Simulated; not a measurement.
# Mg2H2O3: a trial structure relaxed, part 2 of 2

Where does Mg2H2O3 go from the start given, Y2Al3Si2 type (C2/m, No. 12)?

DFT PBE, scalar-relativistic, plane waves, PAW. The steps go on from the part before.

### Step 4. The relaxation

input.yaml

```yaml
crystal:
  lattice:
    - [-1.3105665942, 2.2063250986, 5.0283802946]
    - [1.3105665942, -2.2063250986, 5.0283802946]
    - [1.3105665942, 2.2063250986, -5.0283802946]
  atoms:
    - { symbol: Mg, position: [0.139864881, 0.639864881, 0.5] }
    - { symbol: Mg, position: [0.860135119, 0.360135119, 0.5] }
    - { symbol: H, position: [0.653021813, 0.153021813, 0.5] }
    - { symbol: H, position: [0.346978187, 0.846978187, 0.5] }
    - { symbol: O, position: [0.3169914273, 0.3169914273, 0.0] }
    - { symbol: O, position: [0.6830085727, 0.6830085727, 0.0] }
    - { symbol: O, position: [0.0, 0.0, 0.0] }
basis:
  ecutwfc: 420
kpoints:
  mp_grid: { grid: [12, 12, 12] }
hamiltonian:
  xc: pbe
scf:
  occupations: { method: gaussian, width: 0.02 }
output:
  forces: true
  stress: true
  eigenvalues: true
relax:
  adjacent_minimum: "off"
  f_tol: 0.01
  max_steps: 80
  cell: { stress_tol: 0.05 }
```

Run with:

```bash
dft run input.yaml --threads 1 --pin off --max-ram 2560MiB --backend cpu --events-out ev --progress --plain --runs-dir out
```

What it wrote:

```text
Warning: RAYON_NUM_THREADS=1 ignored (pool sized by the plan → 1); use --threads N
basis.fft_grid_basis auto: the FFT boxes are laid along the combinations [[1, 0, 1], [0, 1, 1], [0, 0, 1]] of the cell's own vectors, 4.413, 2.621 and 5.645 Å long. The dense box has 30×18×40 points. Along the cell's own vectors, as sized, it would have 40×40×40, 2.96 times as many. Of the 8 symmetry operations that the crystal satisfies within crystal.symmetry.tolerance (time reversal apart; of a slab, those that keep its plane) the dense box along the cell's own vectors carries 8, and the one as laid loses 6 of those. basis.fft_grid_basis: typed keeps the cell's own vectors: state it where this run's energies or levels are differenced outside the engine with another run's, or held beside a run that keeps those vectors.
[... 10 set-up lines as earlier in the session ...]
Crystal: 7 atoms, lattice volume = 58.159 Å³
Basis set: ecut = 420 eV, 1159 PW (Γ), FFT grids on a1+a3, a2+a3, a3, exchange–correlation on 60×36×80 points (8 copies of the dense FFT grid, shifted against one another)
Bands: 27, of which v1, the nominal top of the filled ones, is band 20 counted from 1 (19 counted from 0)
Symmetry: 8 space group operations
Space group: Immm (ITA 71), of the structure as read, at distance tolerance 3.9e-5 Å
k-points: 280 of 1728
[... 7 set-up lines as earlier in the session ...]
Initial density: superposition of atomic densities (neutral atoms: chi_scale 0, normalization atom), corrected by the library's trained network
[... 2 set-up lines as earlier in the session ...]
SCF iter   1: F=—  HF=-5585.089364 eV  |F-HF|=—  |Δ(HF+E_count)|=         —  Δρ=7.98e-3  dr2=4.68e-2  ethr=1.77e-3  ⟨swp⟩=6.2  Hψ=35540  notcnv=0  defer=2
preconditioner: auto → none  [insulator: Δε(μ)=2.657 eV  Ē_g=15.883 eV  σ=0.020 eV  W_gap=1.00  n_scr=16 (ndim 8)  ℏωp=23.9 eV  f_vac=0.060  D(μ)=0.00/eV (n_scr^D=0)  ε∞_Penn≈3.3]
SCF iter   2: F=—  HF=-5585.076618 eV  |F-HF|=—  |Δ(HF+E_count)|=   1.27e-2  Δρ=6.86e-3  dr2=1.79e-2  ethr=1.17e-4  ⟨swp⟩=3.2  Hψ=14143  notcnv=0  defer=628
SCF iter   3: F=—  HF=-5585.072915 eV  |F-HF|=—  |Δ(HF+E_count)|=   3.70e-3  Δρ=2.04e-3  dr2=1.93e-3  ethr=4.47e-5  ⟨swp⟩=2.1  Hψ=11079  notcnv=0  defer=628
SCF iter   4: F=—  HF=-5585.072574 eV  |F-HF|=—  |Δ(HF+E_count)|=   3.41e-4  Δρ=7.11e-4  dr2=1.47e-4  ethr=4.82e-6  ⟨swp⟩=2.1  Hψ=10733  notcnv=0  defer=628
SCF iter   5: F=—  HF=-5585.072598 eV  |F-HF|=—  |Δ(HF+E_count)|=   2.39e-5  Δρ=1.91e-4  dr2=1.02e-5  ethr=3.68e-7  ⟨swp⟩=2.2  Hψ=10838  notcnv=0  defer=625
SCF iter   6: F=—  HF=-5585.072566 eV  |F-HF|=—  |Δ(HF+E_count)|=   3.26e-5  Δρ=4.23e-5  dr2=5.33e-7  ethr=2.54e-8  ⟨swp⟩=2.0  Hψ=10140  notcnv=0  defer=625
SCF iter   7: F=-5585.072566 eV  HF=-5585.072566 eV  |F-HF|=1.90e-8  |Δ(HF+E_count)|=   2.10e-7  Δρ=7.81e-6  dr2=1.49e-8  ethr=2.50e-10  ⟨swp⟩=9.4  Hψ=32820  notcnv=0
SCF 1 converged in 7 iterations: F = -5585.072566 eV  dr2 = 1.49e-8
relax step   1: F+E_penalty+E_count = -5585.07256575 eV  Δ(F+E_penalty+E_count) = +0.000e0 eV  max|allowed force component| = 4.134e-1 eV/Å  Δτ_max = 0.0000 Å  P = -0.302 GPa  Ω = 58.159 Å³  (7 SCF iters, dr2 threshold 1.00e-7 eV, accepted)
Crystal: 7 atoms, lattice volume = 58.360 Å³
Initial density: handed on by an earlier stage of this run
Initial wavefunctions: those handed on with the density
iter 1 solved again at ethr=7.20e-6 eV; its pass at ethr=3.10e-3 eV (dr2=2.88e-3 eV) is discarded
SCF iter   1: F=—  HF=-5585.084005 eV  |F-HF|=—  |Δ(HF+E_count)|=         —  Δρ=3.81e-3  dr2=2.94e-3  ethr=7.20e-6  ⟨swp⟩=2.2  Hψ=43659  notcnv=0
preconditioner: auto → none  [insulator: Δε(μ)=2.412 eV  Ē_g=15.837 eV  σ=0.020 eV  W_gap=1.00  n_scr=16 (ndim 8)  ℏωp=23.8 eV  f_vac=0.061  D(μ)=0.00/eV (n_scr^D=0)  ε∞_Penn≈3.3]
SCF iter   2: F=—  HF=-5585.083786 eV  |F-HF|=—  |Δ(HF+E_count)|=   2.19e-4  Δρ=1.81e-3  dr2=6.75e-4  ethr=7.20e-6  ⟨swp⟩=3.0  Hψ=14543  notcnv=0
SCF iter   3: F=—  HF=-5585.083817 eV  |F-HF|=—  |Δ(HF+E_count)|=   3.13e-5  Δρ=1.02e-3  dr2=3.62e-4  ethr=1.69e-6  ⟨swp⟩=2.0  Hψ=11955  notcnv=0
SCF iter   4: F=—  HF=-5585.083772 eV  |F-HF|=—  |Δ(HF+E_count)|=   4.51e-5  Δρ=1.25e-4  dr2=2.09e-6  ethr=9.04e-7  ⟨swp⟩=2.0  Hψ=10450  notcnv=0
SCF iter   5: F=-5585.083776 eV  HF=-5585.083775 eV  |F-HF|=1.35e-7  |Δ(HF+E_count)|=   3.18e-6  Δρ=3.39e-5  dr2=2.27e-7  ethr=1.75e-9  ⟨swp⟩=6.4  Hψ=33641  notcnv=0
SCF 2 converged in 5 iterations: F = -5585.083776 eV  dr2 = 2.27e-7
relax step   2: F+E_penalty+E_count = -5585.08377557 eV  Δ(F+E_penalty+E_count) = -1.121e-2 eV  max|allowed force component| = 1.003e-1 eV/Å  Δτ_max = 0.0248 Å  P = -0.167 GPa  Ω = 58.360 Å³  energy of the carried Pulay correction = -8.287e-4 eV  (5 SCF iters, dr2 threshold 7.00e-7 eV, accepted)
Crystal: 7 atoms, lattice volume = 58.291 Å³
iter 1 solved again at ethr=3.83e-7 eV; its pass at ethr=3.10e-3 eV (dr2=1.53e-4 eV) is discarded
SCF iter   1: F=—  HF=-5585.085192 eV  |F-HF|=—  |Δ(HF+E_count)|=         —  Δρ=7.50e-4  dr2=1.44e-4  ethr=3.83e-7  ⟨swp⟩=2.1  Hψ=38564  notcnv=0
preconditioner: auto → none  [insulator: Δε(μ)=2.419 eV  Ē_g=15.832 eV  σ=0.020 eV  W_gap=1.00  n_scr=16 (ndim 8)  ℏωp=23.8 eV  f_vac=0.057  D(μ)=0.00/eV (n_scr^D=0)  ε∞_Penn≈3.3]
SCF iter   2: F=—  HF=-5585.085153 eV  |F-HF|=—  |Δ(HF+E_count)|=   3.86e-5  Δρ=3.94e-4  dr2=4.76e-5  ethr=3.59e-7  ⟨swp⟩=2.0  Hψ=10360  notcnv=0
SCF iter   3: F=—  HF=-5585.085151 eV  |F-HF|=—  |Δ(HF+E_count)|=   2.06e-6  Δρ=2.14e-4  dr2=1.07e-5  ethr=1.19e-7  ⟨swp⟩=2.0  Hψ=10360  notcnv=0
SCF iter   4: F=—  HF=-5585.085155 eV  |F-HF|=—  |Δ(HF+E_count)|=   3.20e-6  Δρ=9.47e-5  dr2=2.20e-6  ethr=2.68e-8  ⟨swp⟩=1.6  Hψ=8590  notcnv=0
SCF iter   5: F=-5585.085155 eV  HF=-5585.085155 eV  |F-HF|=5.86e-8  |Δ(HF+E_count)|=   6.92e-7  Δρ=2.17e-5  dr2=1.12e-7  ethr=1.75e-9  ⟨swp⟩=5.2  Hψ=30001  notcnv=0
SCF 3 converged in 5 iterations: F = -5585.085155 eV  dr2 = 1.12e-7
relax step   3: F+E_penalty+E_count = -5585.08515536 eV  Δ(F+E_penalty+E_count) = -1.380e-3 eV  max|allowed force component| = 3.516e-2 eV/Å  Δτ_max = 0.0065 Å  P = -0.099 GPa  Ω = 58.291 Å³  energy of the carried Pulay correction = -5.428e-4 eV  (5 SCF iters, dr2 threshold 7.00e-7 eV, accepted)
Crystal: 7 atoms, lattice volume = 58.242 Å³
iter 1 solved again at ethr=1.21e-7 eV; its pass at ethr=3.10e-3 eV (dr2=4.84e-5 eV) is discarded
SCF iter   1: F=—  HF=-5585.085508 eV  |F-HF|=—  |Δ(HF+E_count)|=         —  Δρ=3.81e-4  dr2=4.36e-5  ethr=1.21e-7  ⟨swp⟩=2.0  Hψ=36944  notcnv=0
preconditioner: auto → none  [insulator: Δε(μ)=2.432 eV  Ē_g=15.835 eV  σ=0.020 eV  W_gap=1.00  n_scr=16 (ndim 8)  ℏωp=23.8 eV  f_vac=0.057  D(μ)=0.00/eV (n_scr^D=0)  ε∞_Penn≈3.3]
SCF iter   2: F=—  HF=-5585.085459 eV  |F-HF|=—  |Δ(HF+E_count)|=   4.91e-5  Δρ=2.08e-4  dr2=1.40e-5  ethr=1.09e-7  ⟨swp⟩=2.0  Hψ=10360  notcnv=0
SCF iter   3: F=—  HF=-5585.085458 eV  |F-HF|=—  |Δ(HF+E_count)|=   1.13e-6  Δρ=1.06e-4  dr2=2.64e-6  ethr=3.50e-8  ⟨swp⟩=2.0  Hψ=10360  notcnv=0
SCF iter   4: F=—  HF=-5585.085459 eV  |F-HF|=—  |Δ(HF+E_count)|=   1.10e-6  Δρ=4.13e-5  dr2=5.00e-7  ethr=6.59e-9  ⟨swp⟩=2.4  Hψ=10224  notcnv=0
SCF iter   5: F=-5585.085459 eV  HF=-5585.085459 eV  |F-HF|=1.88e-8  |Δ(HF+E_count)|=   1.14e-7  Δρ=8.13e-6  dr2=1.54e-8  ethr=4.91e-10  ⟨swp⟩=4.8  Hψ=27718  notcnv=0
SCF 4 converged in 5 iterations: F = -5585.085459 eV  dr2 = 1.54e-8
relax step   4: F+E_penalty+E_count = -5585.08545932 eV  Δ(F+E_penalty+E_count) = -3.040e-4 eV  max|allowed force component| = 1.031e-3 eV/Å  Δτ_max = 0.0033 Å  P = -0.005 GPa  Ω = 58.242 Å³  energy of the carried Pulay correction = -3.436e-4 eV  (5 SCF iters, dr2 threshold 1.96e-7 eV, accepted)
Initial wavefunctions: pseudopotential atomic-orbital guess (no wavefunctions were taken with the density)
iter 1 solved again at ethr=3.31e-8 eV; its pass at ethr=3.10e-3 eV (dr2=1.32e-5 eV) is discarded
SCF iter   1: F=—  HF=-5585.085868 eV  |F-HF|=—  |Δ(HF+E_count)|=         —  Δρ=2.39e-5  dr2=5.46e-8  ethr=3.31e-8  ⟨swp⟩=3.4  Hψ=57933  notcnv=0
preconditioner: auto → none  [insulator: Δε(μ)=2.426 eV  Ē_g=15.834 eV  σ=0.020 eV  W_gap=1.00  n_scr=16 (ndim 8)  ℏωp=23.8 eV  f_vac=0.058  D(μ)=0.00/eV (n_scr^D=0)  ε∞_Penn≈3.3]
SCF iter   2: F=—  HF=-5585.085817 eV  |F-HF|=—  |Δ(HF+E_count)|=   5.11e-5  Δρ=1.22e-5  dr2=1.77e-8  ethr=1.37e-10  ⟨swp⟩=2.4  Hψ=13350  notcnv=0
SCF iter   3: F=—  HF=-5585.085817 eV  |F-HF|=—  |Δ(HF+E_count)|=   3.44e-8  Δρ=5.58e-6  dr2=6.06e-9  ethr=4.42e-11  ⟨swp⟩=2.0  Hψ=10360  notcnv=0
SCF iter   4: F=—  HF=-5585.085817 eV  |F-HF|=—  |Δ(HF+E_count)|=   6.99e-9  Δρ=1.13e-6  dr2=6.06e-10  ethr=1.52e-11  ⟨swp⟩=2.0  Hψ=10374  notcnv=0
SCF iter   5: F=-5585.085817 eV  HF=-5585.085817 eV  |F-HF|=2.00e-11  |Δ(HF+E_count)|=  8.00e-11  Δρ=3.98e-7  dr2=5.14e-11  ethr=1.00e-12  ⟨swp⟩=3.1  Hψ=30288  notcnv=0
SCF 5 converged in 5 iterations: F = -5585.085817 eV  dr2 = 5.14e-11
relax step   5: F+E_penalty+E_count = -5585.08581709 eV  Δ(F+E_penalty+E_count) = -3.578e-4 eV  max|allowed force component| = 1.155e-3 eV/Å  Δτ_max = 0.0000 Å  P = +0.006 GPa  Ω = 58.242 Å³  stress off target by 7.69e-2 GPa  SCF on the basis re-selected at this cell (its energy is not comparable with the rows above)  (5 SCF iters)
basis re-selected at this cell: Δ(F+E_penalty+E_count) = -3.578e-4 eV, ΔP = +0.011 GPa vs the last step (what re-selecting the basis moved, of the pressure what is left beyond the Pulay correction that the steps carried, after the strain that the cell walked since its last selection, with what the two solves' SCF thresholds leave and, on support functions, any second-order correction that the steps lacked; it is no measure of the basis error at this ecutwfc). This SCF's stress stands 7.69e-2 GPa from its target on what of the cell is left free (relax.cell.stress_tol is 5.00e-2 GPa) and its largest allowed force component is 1.16e-3 eV/Å (relax.f_tol is 1.00e-2 eV/Å): not within both, so this SCF does not close the relaxation
Crystal: 7 atoms, lattice volume = 58.261 Å³
iter 1 solved again at ethr=2.44e-9 eV; its pass at ethr=3.10e-3 eV (dr2=9.75e-7 eV) is discarded
SCF iter   1: F=—  HF=-5585.085788 eV  |F-HF|=—  |Δ(HF+E_count)|=         —  Δρ=5.41e-5  dr2=1.19e-6  ethr=2.44e-9  ⟨swp⟩=2.8  Hψ=36415  notcnv=0
preconditioner: auto → none  [insulator: Δε(μ)=2.425 eV  Ē_g=15.833 eV  σ=0.020 eV  W_gap=1.00  n_scr=16 (ndim 8)  ℏωp=23.8 eV  f_vac=0.058  D(μ)=0.00/eV (n_scr^D=0)  ε∞_Penn≈3.3]
SCF iter   2: F=—  HF=-5585.085737 eV  |F-HF|=—  |Δ(HF+E_count)|=   5.11e-5  Δρ=2.81e-5  dr2=2.27e-7  ethr=2.44e-9  ⟨swp⟩=2.0  Hψ=12287  notcnv=0
SCF iter   3: F=—  HF=-5585.085737 eV  |F-HF|=—  |Δ(HF+E_count)|=   2.90e-8  Δρ=1.59e-5  dr2=9.68e-8  ethr=5.67e-10  ⟨swp⟩=2.0  Hψ=10653  notcnv=0
SCF iter   4: F=-5585.085737 eV  HF=-5585.085737 eV  |F-HF|=7.31e-10  |Δ(HF+E_count)|=   8.01e-9  Δρ=4.03e-6  dr2=4.34e-9  ethr=3.70e-11  ⟨swp⟩=3.0  Hψ=30226  notcnv=0
SCF 6 converged in 4 iterations: F = -5585.085737 eV  dr2 = 4.34e-9
relax step   6: F+E_penalty+E_count = -5585.08573710 eV  Δ(F+E_penalty+E_count) = +7.998e-5 eV  max|allowed force component| = 9.849e-4 eV/Å  Δτ_max = 0.0004 Å  P = -0.006 GPa  Ω = 58.261 Å³  energy of the carried Pulay correction = -8.795e-5 eV  (4 SCF iters, dr2 threshold 1.48e-8 eV, accepted)
iter 1 solved again at ethr=3.25e-8 eV; its pass at ethr=3.10e-3 eV (dr2=1.30e-5 eV) is discarded
SCF iter   1: F=—  HF=-5585.085888 eV  |F-HF|=—  |Δ(HF+E_count)|=         —  Δρ=6.86e-6  dr2=9.12e-9  ethr=3.25e-8  ⟨swp⟩=3.3  Hψ=57942  notcnv=0
preconditioner: auto → none  [insulator: Δε(μ)=2.426 eV  Ē_g=15.833 eV  σ=0.020 eV  W_gap=1.00  n_scr=16 (ndim 8)  ℏωp=23.8 eV  f_vac=0.058  D(μ)=0.00/eV (n_scr^D=0)  ε∞_Penn≈3.3]
SCF iter   2: F=—  HF=-5585.085837 eV  |F-HF|=—  |Δ(HF+E_count)|=   5.11e-5  Δρ=4.08e-6  dr2=5.06e-9  ethr=2.28e-11  ⟨swp⟩=3.0  Hψ=16506  notcnv=0
SCF iter   3: F=—  HF=-5585.085837 eV  |F-HF|=—  |Δ(HF+E_count)|=  6.22e-10  Δρ=2.13e-6  dr2=6.55e-10  ethr=1.27e-11  ⟨swp⟩=2.0  Hψ=10360  notcnv=0
SCF iter   4: F=-5585.085837 eV  HF=-5585.085837 eV  |F-HF|=6.64e-11  |Δ(HF+E_count)|=   1.54e-9  Δρ=5.77e-7  dr2=6.19e-11  ethr=1.00e-12  ⟨swp⟩=3.0  Hψ=30687  notcnv=0
SCF 7 converged in 4 iterations: F = -5585.085837 eV  dr2 = 6.19e-11
relax step   7: F+E_penalty+E_count = -5585.08583665 eV  Δ(F+E_penalty+E_count) = -9.955e-5 eV  max|allowed force component| = 1.006e-3 eV/Å  Δτ_max = 0.0000 Å  P = -0.005 GPa  Ω = 58.261 Å³  stress off target by 1.90e-2 GPa  SCF on the basis re-selected at this cell (its energy is not comparable with the rows above)  (4 SCF iters)
basis re-selected at this cell: Δ(F+E_penalty+E_count) = -9.955e-5 eV, ΔP = +0.001 GPa vs the last step (what re-selecting the basis moved, of the pressure what is left beyond the Pulay correction that the steps carried, after the strain that the cell walked since its last selection, with what the two solves' SCF thresholds leave and, on support functions, any second-order correction that the steps lacked; it is no measure of the basis error at this ecutwfc). This SCF's stress stands 1.90e-2 GPa from its target on what of the cell is left free (relax.cell.stress_tol is 5.00e-2 GPa) and its largest allowed force component is 1.01e-3 eV/Å (relax.f_tol is 1.00e-2 eV/Å): within both
SCF converged after 4 iterations
Free energy (F): -5585.085837 eV
Harris-Foulkes:  -5585.085837 eV  (|F-HF|=6.64e-11)
Internal energy: -5585.085837 eV  (E = F + TS)
E sigma→0 (E₀):  -5585.085837 eV
Fermi energy:    7.435110 eV
--- Per-component energies (eV) ---
  E_band       = -693.709130
  E_kinetic    = 708.132614
  E_local      = -4213.819079  (includes V_loc(G=0)·N_el)
  E_nonlocal   = 336.254259
  E_hartree    = 1510.621820
  E_xc         = -300.291321
  E_vxc        = -384.631020  (∫ρ·V_xc dr)
  E_paw        = -1058.475047  (= ΣΔE_a)
  E_vpaw       = -160.895256  (= ΣTr[D̂ρ^β])
  E_aug_tail   = 0.005724  (compensation charges beyond the density's cutoff)
  E_ewald      = -2567.514806
  E_smearing   = -0.000000  (= −TS)
  E_closure    = 0.000000  (closes the sum)
  Σ components = -5585.085837   (vs F -5585.085837, Δ=0.00e0)
--- Forces (eV/Å), atoms counted from 1 ---
  atom   1  Mg     0.00000000     0.00000000    -0.00064294
  atom   2  Mg     0.00000000     0.00000000     0.00064294
  atom   3  H      0.00000000     0.00000000     0.00100624
  atom   4  H      0.00000000     0.00000000    -0.00100624
  atom   5  O      0.00000000     0.00000000    -0.00035412
  atom   6  O      0.00000000     0.00000000     0.00035412
  atom   7  O      0.00000000     0.00000000     0.00000000
  max |Σ_I F_I| component: 2.71e-19 eV/Å
--- Stress (GPa, compression-positive) ---
       -0.018962       0.000000       0.000000
        0.000000       0.017099       0.000000
        0.000000       0.000000      -0.012357
  P = ⅓ Tr σ = -0.0047 GPa (-0.047 kbar)
--- Band table (eV; the first three rows and the last of 280) ---
  k-point 0: bands = ["-67.2014", "-67.1970", "-33.9725", "-33.9693", "-33.9525", "-33.9133", "-33.9087", "-33.8938", "-13.2268", "-12.2644", "-10.2672", "1.2427", "1.3203", "1.9627", "3.2616", "3.8422", "4.2811", "4.3121", "5.3214", "6.2223", "8.6479", "10.5625", "13.6183", "15.2590", "15.3401", "17.2121", "17.3676"]
  k-point 1: bands = ["-67.2004", "-67.1961", "-33.9714", "-33.9688", "-33.9504", "-33.9233", "-33.9185", "-33.8925", "-13.1197", "-12.2047", "-10.2237", "1.0305", "1.6482", "1.9385", "3.2260", "3.3748", "3.5390", "4.3504", "5.2448", "5.9021", "9.3761", "11.3145", "13.9658", "15.3981", "15.4141", "17.0920", "17.2786"]
  k-point 2: bands = ["-67.1976", "-67.1935", "-33.9684", "-33.9671", "-33.9530", "-33.9448", "-33.9424", "-33.8894", "-12.8114", "-12.0333", "-10.1008", "0.8651", "1.4014", "1.7101", "2.1431", "2.8226", "3.7240", "4.3426", "5.0437", "5.2706", "10.6975", "12.8650", "14.6251", "15.6447", "15.8804", "16.8004", "17.1300"]
  k-point 279: bands = ["-67.2006", "-67.1979", "-33.9766", "-33.9653", "-33.9439", "-33.9149", "-33.9071", "-33.9025", "-13.1504", "-12.3122", "-10.3443", "1.0539", "2.0261", "2.2083", "3.0565", "3.8293", "3.9102", "4.3009", "4.8944", "6.2144", "9.9081", "10.2078", "13.4043", "14.0705", "15.1142", "16.4603", "17.8924"]
--- Relaxed structure (5 steps of the walk, 5 accepted, 2 SCFs on fresh bases) ---
  F+E_penalty+E_count = -5585.08583665 eV   max|allowed force component| = 1.006e-3 eV/Å   (the final SCF, on the basis selected at the relaxed cell)
  cell:  # Å, volume = 58.2611 Å³
    - [-1.3106043353022494, 2.204711201063095, 5.04075085660014]
    - [1.3106043353022494, -2.204711201063095, 5.04075085660014]
    - [1.3106043353022494, 2.204711201063095, -5.04075085660014]
  atoms:
    - { symbol: Mg, position: [0.13817805367692496, 0.6381780536769249, 0.4999999999999999] }
    - { symbol: Mg, position: [0.861821946323075, 0.36182194632307507, 0.5] }
    - { symbol: H, position: [0.6522163355159287, 0.15221633551592875, 0.49999999999999994] }
    - { symbol: H, position: [0.3477836644840713, 0.8477836644840713, 0.49999999999999994] }
    - { symbol: O, position: [0.31526885162503904, 0.31526885162503904, 1.997611103017068e-19] }
    - { symbol: O, position: [0.6847311483749611, 0.6847311483749611, -7.298542988851635e-19] }
    - { symbol: O, position: [8.00861590557321e-20, 8.00861590557319e-20, -2.3926943783028216e-34] }
```

Run time: 94 s. Hardware: 1 thread of Intel Xeon Platinum 8488C (Sapphire Rapids), shared host; peak memory 0.64 GiB.

Relaxation path:

| step | energy from step 1 (eV/cell) | largest force component (eV/Å) | pressure (GPa) | volume (Å³) |
| --- | --- | --- | --- | --- |
| 1 | 0.0000 | 0.4134 | -0.30 | 58.16 |
| 2 | -0.0112 | 0.1003 | -0.17 | 58.36 |
| 3 | -0.0126 | 0.0352 | -0.10 | 58.29 |
| 4 | -0.0129 | 0.0010 | -0.01 | 58.24 |
| 5 | -0.0133 | 0.0012 | 0.01 | 58.24 |
| 6 | -0.0132 | 0.0010 | -0.01 | 58.26 |
| 7 | -0.0133 | 0.0010 | 0.00 | 58.26 |

Step 1 is the start. Steps 5, 7 each repeat the geometry before them on a plane-wave basis chosen anew, so the energy can jump there without any move.

Lengths and angles in the start's conventional setting:

|  | before | after | change |
| --- | --- | --- | --- |
| a (Å) | 2.621 | 2.621 | 0.0 % |
| b (Å) | 4.413 | 4.409 | -0.1 % |
| c (Å) | 10.057 | 10.082 | +0.2 % |
| volume (Å³/atom) | 8.31 | 8.32 | +0.2 % |
| shortest distance (Å) | 1.345 | 1.351 | +0.5 % |
| space group (0.01 Å) | Immm | Immm | same |

Forces and stress were held to the start's 8 operations: a distortion of lower symmetry was not tested.

### Step 5. A further run, with the input changed

input.yaml

```yaml
crystal:
  lattice:
    - [-1.3106043353, 2.2047112011, 5.0407508566]
    - [1.3106043353, -2.2047112011, 5.0407508566]
    - [1.3106043353, 2.2047112011, -5.0407508566]
  atoms:
    - { symbol: Mg, position: [0.1381780537, 0.6381780537, 0.5] }
    - { symbol: Mg, position: [0.8618219463, 0.3618219463, 0.5] }
    - { symbol: H, position: [0.6522163355, 0.1522163355, 0.5] }
    - { symbol: H, position: [0.3477836645, 0.8477836645, 0.5] }
    - { symbol: O, position: [0.3152688516, 0.3152688516, 0.0] }
    - { symbol: O, position: [0.6847311484, 0.6847311484, 0.0] }
    - { symbol: O, position: [0.0, 0.0, 0.0] }
basis:
  ecutwfc: 420
kpoints:
  mp_grid: { grid: [12, 12, 12] }
hamiltonian:
  xc: pbe
scf:
  occupations: { method: gaussian, width: 0.02 }
  max_iter: 100
output:
  forces: true
  eigenvalues: true
  stress: true
total_charge: -6
```

Run with:

```bash
dft run input.yaml --threads 1 --pin off --max-ram 2560MiB --backend cpu --events-out ev --progress --plain --runs-dir out
```

What it wrote, shortened:

```text
Warning: RAYON_NUM_THREADS=1 ignored (pool sized by the plan → 1); use --threads N
[...]
[... 5 set-up lines as earlier in the session ...]
[...]
Crystal: 7 atoms, lattice volume = 58.261 Å³
[...]
  atom   4  H      0.00000000     0.00000000     1.91627399
  atom   5  O      0.00000000     0.00000000    -1.08409350
  atom   6  O      0.00000000     0.00000000     1.08409350
  atom   7  O      0.00000000     0.00000000     0.00000000
[...]
--- Stress (GPa, compression-positive) ---
       70.607184       0.000000       0.000000
        0.000000       9.908977       0.000000
        0.000000       0.000000      52.409245
  P = ⅓ Tr σ = 44.3085 GPa (443.085 kbar)
--- Band table (eV; the first three rows and the last of 280) ---
[...]
```

Wall time 20 s (1 thread of Intel Xeon Platinum 8488C (Sapphire Rapids), shared host); peak memory 0.63 GiB.

### Step 6. Can this result be trusted?

The program finished normally. It gives a pressure of 44 GPa, far from the sound run.

The suspect setting: total_charge is -6. The net charge is not the one intended, so the run treats another number of electrons.

The way back: delete total_charge (the default then holds).

| run | ending | energy change | pressure (GPa) | gap (eV) | force (eV/Å) | cycles | time |
| --- | --- | --- | --- | --- | --- | --- | --- |
| step 4 | converged | - | 0.0 | 2.43 | 0.00 | - | 94 s |
| altered | converged | not comparable | 44.3 | 0.00 | 1.92 | 9 | 20 s |

After a change of charge the difference of the totals has no physical meaning; the pressure goes from 0.0 to 44.3 GPa, the Fermi level moves into a band, so no gap parts filled from empty levels (it was 2.43 eV) and the largest force goes from 0.00 to 1.92 eV/Å. A charged periodic cell is neutralised by a uniform background, so its energy and pressure also depend on the cell's size.

### Step 7. Results

What follows sums up all 2 parts. Changes of volume or cell count from the first structure of part 1.

Formation energies count from the elements, computed with the same settings in runs not shown here.

| quantity | value |
| --- | --- |
| cell (conventional) | a = 2.621 Å, b = 4.409 Å, c = 10.082 Å, α = 90.00°, β = 90.00°, γ = 90.00° |
| space group | Immm (No. 71) |
| volume | 8.32 Å³/atom |
| gap on the mesh | 2.43 eV |
| formation energy from the elements | -1.548 eV/atom |

The structure ended in another space group than at the start: C2/m to Immm. With -1.55 eV/atom it lies under the elements, which doesn't yet make it stable against other compounds of them.

These are semilocal Kohn-Sham gaps, which aren't the measured quantity. Such gaps usually fall short of the measured ones.
